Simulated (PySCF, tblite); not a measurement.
# C₅H₉BO₃: geometry, infrared bands and NMR shifts

Aim: predict the infrared bands and NMR shifts of C₅H₉BO₃ (`OB(O)CCC1=CCO1`).

Computed with tblite 0.8.0 and PySCF 2.14.0, with density-fitted response routines of our own, on a single molecule in the gas phase. Atoms count from 0, in the outputs and in this text.

## Step 1: Starting geometry

18 atoms, charge 0, multiplicity 1; geometry from: force field or distance geometry start.

Bonds of the start (Å): O0–B1 1.46, B1–O2 1.48, B1–C3 1.60, C3–C4 1.50, C4–C5 1.49, C5–C6 1.31, C6–C7 1.45, C7–O8 1.40, O8–C5 1.38, O0–H9 1.00, O2–H10 1.01, C3–H11 1.13, C3–H12 1.11, C4–H13 1.11, C4–H14 1.11, C6–H15 1.11, C7–H16 1.11, C7–H17 1.12.

## Step 2: Optimising the geometry with GFN2-xTB

What the job is given:

```
{"job": {"kind": "relax", "xc": "GFN2-xTB", "basis": "xTB"}, "charge": 0, "multiplicity": 1}
O     -1.863300    -0.612500    -1.310600
B     -1.551600    -0.648700     0.111700
O     -2.421100    -1.469000     0.977600
C     -1.155000     0.775000     0.734000
C     -0.037000     1.385100    -0.063000
C      1.177600     0.528200    -0.080700
C      1.561500    -0.617100     0.421500
C      2.894500    -0.547800    -0.153000
O      2.422900     0.663500    -0.661900
H     -2.481100    -1.385300    -1.469300
H     -3.237900    -0.892700     1.116100
H     -0.867200     0.597600     1.813900
H     -2.091300     1.376200     0.724300
H     -0.402500     1.531800    -1.102100
H      0.145000     2.391200     0.380000
H      1.050900    -1.360100     1.069900
H      3.142900    -1.319800    -0.911800
H      3.704000    -0.389300     0.597300
```

Launch:

```bash
$ OMP_NUM_THREADS=1 python probes_run.py task.json out
```

One launch serves the whole session: the jobs run in the order shown.

The log of the run:

```text
step      E/eV     max force
  0    -780.54298    6.071
  1    -781.28642    3.523
  2    -781.56092    1.651
  3    -781.68427    1.044
  4    -781.76263    0.715
  5    -781.81051    0.765
  6    -781.87515    0.852
  7    -781.95466    0.927
  8    -782.04651    1.181
  9    -782.11828    0.908
 10    -782.17453    0.629
 11    -782.22537    0.723
 12    -782.26998    0.773
 13    -782.15699    3.332
 14    -782.32667    0.532
 15    -782.35085    0.428
 16    -782.39149    0.701
 17    -782.40286    0.268
 18    -782.41148    0.301
 19    -782.41939    0.213
 20    -782.42322    0.177
 21    -782.42880    0.165
 22    -782.43277    0.129
 23    -782.43542    0.146
 24    -782.43719    0.120
 25    -782.43892    0.096
 26    -782.44040    0.078
 27    -782.44133    0.066
 28    -782.44185    0.052
 29    -782.44231    0.045
 30    -782.44282    0.041
 31    -782.44325    0.040
 32    -782.44348    0.027
 33    -782.44356    0.017
 34    -782.44361    0.018
 35    -782.44366    0.018
 36    -782.44372    0.020
 37    -782.44377    0.016
 38    -782.44381    0.012
 39    -782.44385    0.016
 40    -782.44390    0.019
 41    -782.44396    0.022
 42    -782.44405    0.025
 43    -782.44416    0.026
 44    -782.44430    0.029
 45    -782.44449    0.036
 46    -782.44473    0.042
 47    -782.44502    0.047
 48    -782.44537    0.052
 49    -782.44580    0.052
 50    -782.44634    0.065
 51    -782.44691    0.063
 52    -782.44737    0.062
 53    -782.44766    0.042
 54    -782.44786    0.035
 55    -782.44805    0.033
 56    -782.44823    0.033
 57    -782.44838    0.031
 58    -782.44851    0.027
 59    -782.44864    0.029
 60    -782.44880    0.032
 61    -782.44900    0.031
 62    -782.44926    0.030
 63    -782.44954    0.042
 64    -782.44979    0.040
 65    -782.44999    0.042
 66    -782.45019    0.028
 67    -782.45034    0.027
 68    -782.45044    0.032
 69    -782.45063    0.034
 70    -782.45077    0.028
 71    -782.45087    0.021
 72    -782.45093    0.020
 73    -782.45098    0.019
 74    -782.45104    0.019
 75    -782.45112    0.018
 76    -782.45117    0.020
 77    -782.45120    0.018
 78    -782.45124    0.013
 79    -782.45129    0.017
 80    -782.45133    0.013
 81    -782.45136    0.010
```

Relaxation path: (not every step is listed)

| step | energy from step 0 (eV) | largest force (eV/Å) |
| --- | --- | --- |
| 0 | 0.0000 | 6.0706 |
| 1 | -0.7434 | 3.5226 |
| 2 | -1.0179 | 1.6506 |
| 3 | -1.1413 | 1.0445 |
| 4 | -1.2197 | 0.7147 |
| 5 | -1.2675 | 0.7648 |
| 6 | -1.3322 | 0.8520 |
| 7 | -1.4117 | 0.9271 |
| 8 | -1.5035 | 1.1813 |
| 14 | -1.7837 | 0.5324 |
| 20 | -1.8802 | 0.1772 |
| 26 | -1.8974 | 0.0783 |
| 32 | -1.9005 | 0.0270 |
| 38 | -1.9008 | 0.0124 |
| 44 | -1.9013 | 0.0289 |
| 50 | -1.9034 | 0.0647 |
| 56 | -1.9053 | 0.0331 |
| 62 | -1.9063 | 0.0305 |
| 68 | -1.9075 | 0.0319 |
| 74 | -1.9081 | 0.0194 |
| 76 | -1.9082 | 0.0201 |
| 77 | -1.9082 | 0.0177 |
| 78 | -1.9083 | 0.0130 |
| 79 | -1.9083 | 0.0170 |
| 80 | -1.9084 | 0.0131 |
| 81 | -1.9084 | 0.0097 |

Distances of close pairs at the start and the end, largest changes first:

| bond | before (Å) | after (Å) | change (Å) |
| --- | --- | --- | --- |
| B1–O2 | 1.476 | 1.363 | -0.113 |
| O0–B1 | 1.457 | 1.345 | -0.111 |
| O2–H10 | 1.009 | 0.955 | -0.054 |
| C6–C7 | 1.453 | 1.502 | +0.049 |
| C7–O8 | 1.396 | 1.444 | +0.048 |
| O0–H9 | 1.002 | 0.958 | -0.044 |
| C6–H15 | 1.110 | 1.067 | -0.044 |
| C3–H11 | 1.132 | 1.093 | -0.039 |

The end geometry stands in the next job.

## Step 3: Vibrational analysis with GFN2-xTB

What the job is given:

```
{"job": {"kind": "ir", "xc": "GFN2-xTB", "basis": "xTB"}, "charge": 0, "multiplicity": 1}
O     -1.719681    -0.657357    -1.312024
B     -1.836002    -0.468363     0.014747
O     -2.462033    -1.435967     0.742522
C     -1.268062     0.883195     0.668727
C     -0.038521     1.436389    -0.057745
C      1.090732     0.482896    -0.000621
C      1.384782    -0.720950     0.504707
C      2.742777    -0.589407    -0.124258
O      2.322599     0.705041    -0.606669
H     -2.079481    -1.489697    -1.621354
H     -2.542349    -1.279336     1.681438
H     -1.016632     0.730831     1.720951
H     -2.047242     1.648374     0.643744
H     -0.282024     1.616615    -1.107418
H      0.277682     2.388868     0.379166
H      0.897318    -1.478881     1.075946
H      2.968026    -1.261373    -0.952143
H      3.599353    -0.504560     0.544350
```

The log of the run:

```text
mode    cm-1     km/mol
  1      23.4      1.41
  2      35.1      0.88
  3      54.8      0.30
  4     150.5      0.55
  5     194.3      0.56
  6     250.8     12.89
  7     320.0      4.60
  8     398.9     18.69
  9     423.2      6.06
 10     489.2     12.23
 11     520.0      4.48
 12     547.6     78.77
 13     633.0    253.58
 14     679.5     13.62
 15     693.5     13.52
 16     726.5     15.46
 17     846.3     58.03
 18     936.1     50.98
 19     949.9     19.45
 20     954.5     51.36
 21     959.6    123.12
 22     967.2     50.94
 23     997.6     10.96
 24    1037.5     33.35
 25    1070.9      3.40
 26    1086.6      8.08
 27    1109.7     35.22
 28    1128.6      5.65
 29    1174.2      8.92
 30    1202.1    114.54
 31    1215.9    337.82
 32    1226.8     13.09
 33    1304.1    241.45
 34    1323.0    168.00
 35    1346.3     25.45
 36    1438.1      4.22
 37    1448.6      6.37
 38    1475.6      2.72
 39    1713.0     51.55
 40    2937.1     31.55
 41    2964.4     29.24
 42    2974.4     30.18
 43    2978.3     34.95
 44    2982.6     52.85
 45    2987.5     42.43
 46    3201.3     22.96
 47    3611.7     15.85
 48    3657.1     14.34
```

The strongest bands and the atoms that carry them (share of the mass-weighted mode):

| cm⁻¹ | km/mol | atoms |
| --- | --- | --- |
| 548 | 78.8 | H10 88 % |
| 633 | 253.6 | H9 76 %, O0 11 % |
| 846 | 58.0 | C3 23 %, H12 20 %, B1 14 %, C4 11 % |
| 960 | 123.1 | H15 29 %, H10 21 %, C7 17 % |
| 1202 | 114.5 | C6 26 %, C7 20 %, C5 16 % |
| 1216 | 337.8 | B1 48 %, O2 14 % |
| 1304 | 241.4 | B1 52 %, C3 14 %, O0 13 % |
| 1323 | 168.0 | H11 33 %, B1 24 %, C3 16 % |

## Step 4: NMR shieldings: PBE0/pcSseg-1

Settings changed since step 3:

```diff
@@ -1,2 +1,2 @@
-{"job": {"kind": "ir", "xc": "GFN2-xTB", "basis": "xTB"}, "charge": 0, "multiplicity": 1}
+{"job": {"kind": "nmr", "xc": "PBE0", "basis": "pcSseg-1"}, "charge": 0, "multiplicity": 1}
 O     -1.719681    -0.657357    -1.312024
```

Method: GIAO PBE0/pcSseg-1 NMR shielding, non-relativistic, gas phase.

The log of the run:

```text
coarse grid: 15360 points
cycle   1  E = -445.7033372868  dE =  1.501e+00  |g| = 9.986e-01  |ddm| = 3.789e+00
cycle   2  E = -445.5442987509  dE =  1.590e-01  |g| = 1.393e+00  |ddm| = 1.644e+00
cycle   3  E = -445.8838394160  dE = -3.395e-01  |g| = 1.496e-01  |ddm| = 1.015e+00
cycle   4  E = -445.8876236318  dE = -3.784e-03  |g| = 6.561e-02  |ddm| = 1.496e-01
cycle   5  E = -445.8884266848  dE = -8.031e-04  |g| = 2.036e-02  |ddm| = 6.111e-02
cycle   6  E = -445.8885144738  dE = -8.779e-05  |g| = 5.195e-03  |ddm| = 2.079e-02
cycle   7  E = -445.8885203887  dE = -5.915e-06  |g| = 1.668e-03  |ddm| = 5.084e-03
final grid: 149224 points
cycle   8  E = -445.9704960599  dE = -4.073e-05  |g| = 1.390e-02  |ddm| = 3.196e-02
cycle   9  E = -445.9704429854  dE =  5.307e-05  |g| = 2.203e-02  |ddm| = 2.228e-02
cycle  10  E = -445.9705331362  dE = -9.015e-05  |g| = 1.797e-03  |ddm| = 1.393e-02
cycle  11  E = -445.9705338193  dE = -6.830e-07  |g| = 3.943e-04  |ddm| = 1.759e-03
cycle  12  E = -445.9705338441  dE = -2.481e-08  |g| = 2.003e-04  |ddm| = 4.280e-04
cycle  13  E = -445.9705338534  dE = -9.299e-09  |g| = 3.842e-05  |ddm| = 1.876e-04
cycle  14  E = -445.9705338537  dE = -3.070e-10  |g| = 1.518e-05  |ddm| = 4.375e-05
converged SCF energy = -445.9705338537

GIAO shielding tensors (ppm)
atom      isotropic    diamagn.    paramagn.     s11        s22        s33       span
  0 O      218.652     388.398    -169.745    114.991    255.405    285.561    170.570
  1 B       70.862     193.422    -122.560     52.066     66.777     93.742     41.676
  2 O      203.466     386.199    -182.733     88.651    252.759    268.989    180.337
  3 C      175.172     255.735     -80.563    167.402    173.247    184.867     17.465
  4 C      159.511     247.707     -88.195    150.923    155.514    172.097     21.175
  5 C        5.234     256.945    -251.712    -89.640     31.179     74.162    163.801
  6 C       81.140     251.848    -170.707     -2.170     94.058    151.532    153.702
  7 C      110.897     252.516    -141.619     88.436     93.280    150.976     62.540
  8 O      158.440     401.923    -243.483     62.998    159.716    252.606    189.608
  9 H       27.628      30.217      -2.589     22.065     22.947     37.874     15.809
 10 H       27.646      32.035      -4.389     22.125     24.620     36.192     14.067
 11 H       31.082      34.125      -3.043     27.172     29.957     36.117      8.945
 12 H       30.721      30.147       0.574     26.252     28.617     37.293     11.041
 13 H       29.024      30.550      -1.526     25.483     27.860     33.729      8.246
 14 H       29.334      29.330       0.003     24.382     28.079     35.541     11.159
 15 H       26.451      34.255      -7.803     24.621     25.961     28.772      4.151
 16 H       26.656      29.854      -3.198     24.586     24.992     30.391      5.805
 17 H       26.723      28.936      -2.213     24.210     25.183     30.776      6.566
```

Wall time 59 s (1 thread of Arm Neoverse N1, shared host); peak memory 0.9 GiB.

Shifts follow as δ = σ(reference) − σ, with reference shieldings (ppm) from runs at the same level and on the same kind of geometry: 1H TMS 31.72, 13C TMS 186.9, 17O H2O 336.1, 11B BF3·OEt2 100.1. The references are single molecules in the gas phase, so shifts against H2O, NH3, PH3, H3PO4 or CFCl3 are not on the usual liquid scales and can be off by tens of ppm. Atoms listed in one row are averaged.

| atoms | environment | σ (ppm) | δ (ppm) | δ scaled to CDCl3 |
| --- | --- | --- | --- | --- |
| C5 | alkene carbon bearing oxygen | 5.2 | 181.7 | 175.4 |
| C6 | β carbon of an enol-ether or enamine type C=C | 81.1 | 105.8 | 101.3 |
| C7 | allylic sp3 CH2 bonded to O | 110.9 | 76.0 | 72.3 |
| C4 | allylic sp3 CH2 | 159.5 | 27.4 | 24.8 |
| C3 | sp3 CH2 bonded to B | 175.2 | 11.8 | 9.6 |
| H15 | hydrogen on a β carbon of an enol-ether or enamine type C=C | 26.45 | 5.27 | 5.07 |
| H16, H17 | hydrogen on an allylic sp3 CH2 bonded to O | 26.69 | 5.03 | 4.85 |
| H9, H10 | hydrogen on an oxygen bonded to B | 27.64 | 4.08 | – |
| H13, H14 | hydrogen on an allylic sp3 CH2 | 29.18 | 2.54 | 2.50 |
| H11, H12 | hydrogen on an sp3 CH2 bonded to B | 30.90 | 0.82 | 0.87 |
| O8 | ether oxygen | 158.4 | 177.6 | – |
| O0, O2 | oxygen bonded to B, H | 211.1 | 125.0 | – |
| B1 | boron bonded to C, 2 O | 70.9 | 29.2 | – |

The scaled column applies a straight-line fit of computed shieldings to shifts measured in CDCl3 (root-mean-square error 0.16 ppm for H, 1.9 ppm for C).

Charges from the same density, by scheme (e):

| atoms | Mulliken | IAO | Hirshfeld | ESP fit |
| --- | --- | --- | --- | --- |
| O0, O2 | -0.41 | -0.55 | -0.26 | -0.70 |
| B1 | 0.58 | 0.51 | 0.25 | 0.66 |
| C3 | -0.49 | -0.43 | -0.14 | -0.35 |
| C4 | -0.14 | -0.27 | -0.07 | -0.12 |
| C5 | 0.25 | 0.22 | 0.08 | 0.41 |
| C6 | -0.40 | -0.31 | -0.12 | -0.59 |
| C7 | 0.12 | -0.04 | 0.00 | 0.30 |
| O8 | -0.47 | -0.38 | -0.15 | -0.45 |

Mayer bond orders: O0–B1 1.25, B1–O2 1.21, B1–C3 0.93, C3–C4 1.05, C4–C5 1.06, C5–C6 1.65, C6–C7 1.08, C7–O8 0.91, O8–C5 0.97.

Ring of atoms C5, C6, C7, O8: NICS(0) -2.8, NICS(1) -1.8, NICS(1)zz -1.8 ppm (means of both faces).

## Step 5: Summary of results

```
                                                               quantity                               value
                              strongest single infrared mode (GFN2-xTB)               1216 cm⁻¹, 338 km/mol
                                           zero-point energy (GFN2-xTB)                       87.7 kcal/mol
                                 13C shifts against TMS (PBE0/pcSseg-1)  181.7, 105.8, 76.0, 27.4, 11.8 ppm
 1H shifts against TMS (PBE0/pcSseg-1, means over atoms taken as alike)    5.27, 5.03, 4.08, 2.54, 0.82 ppm
17O shifts against H2O (PBE0/pcSseg-1, means over atoms taken as alike)                    177.6, 125.0 ppm
                            11B shifts against BF3·OEt2 (PBE0/pcSseg-1)                            29.2 ppm
```

What this shows: The optimisation took 81 steps and gained 1.908 eV; among the close pairs (by a distance rule), B1–O2 changed most, from 1.476 to 1.363 Å. No mode is imaginary among the 48: a minimum at this level. The strongest single mode, at 1216 cm⁻¹, is spread over many atoms; the largest shares are those of B1, O2. GFN2-xTB is a fitted tight-binding method: band positions and strengths are rough. Its intensities can rank the bands wrongly. C5 (alkene carbon bearing oxygen) lies farthest downfield among carbon, at 181.7 ppm; an sp2 carbon further deshielded by the attached heteroatom. The most deshielded hydrogen is H15 (hydrogen on a β carbon of an enol-ether or enamine type C=C), at 5.27 ppm: a vinylic proton, deshielded by the sp2 carbon and the C=C anisotropy. At PBE0/pcSseg-1: Shielding is most anisotropic at O8 (span 190 ppm, paramagnetic term -243 ppm).
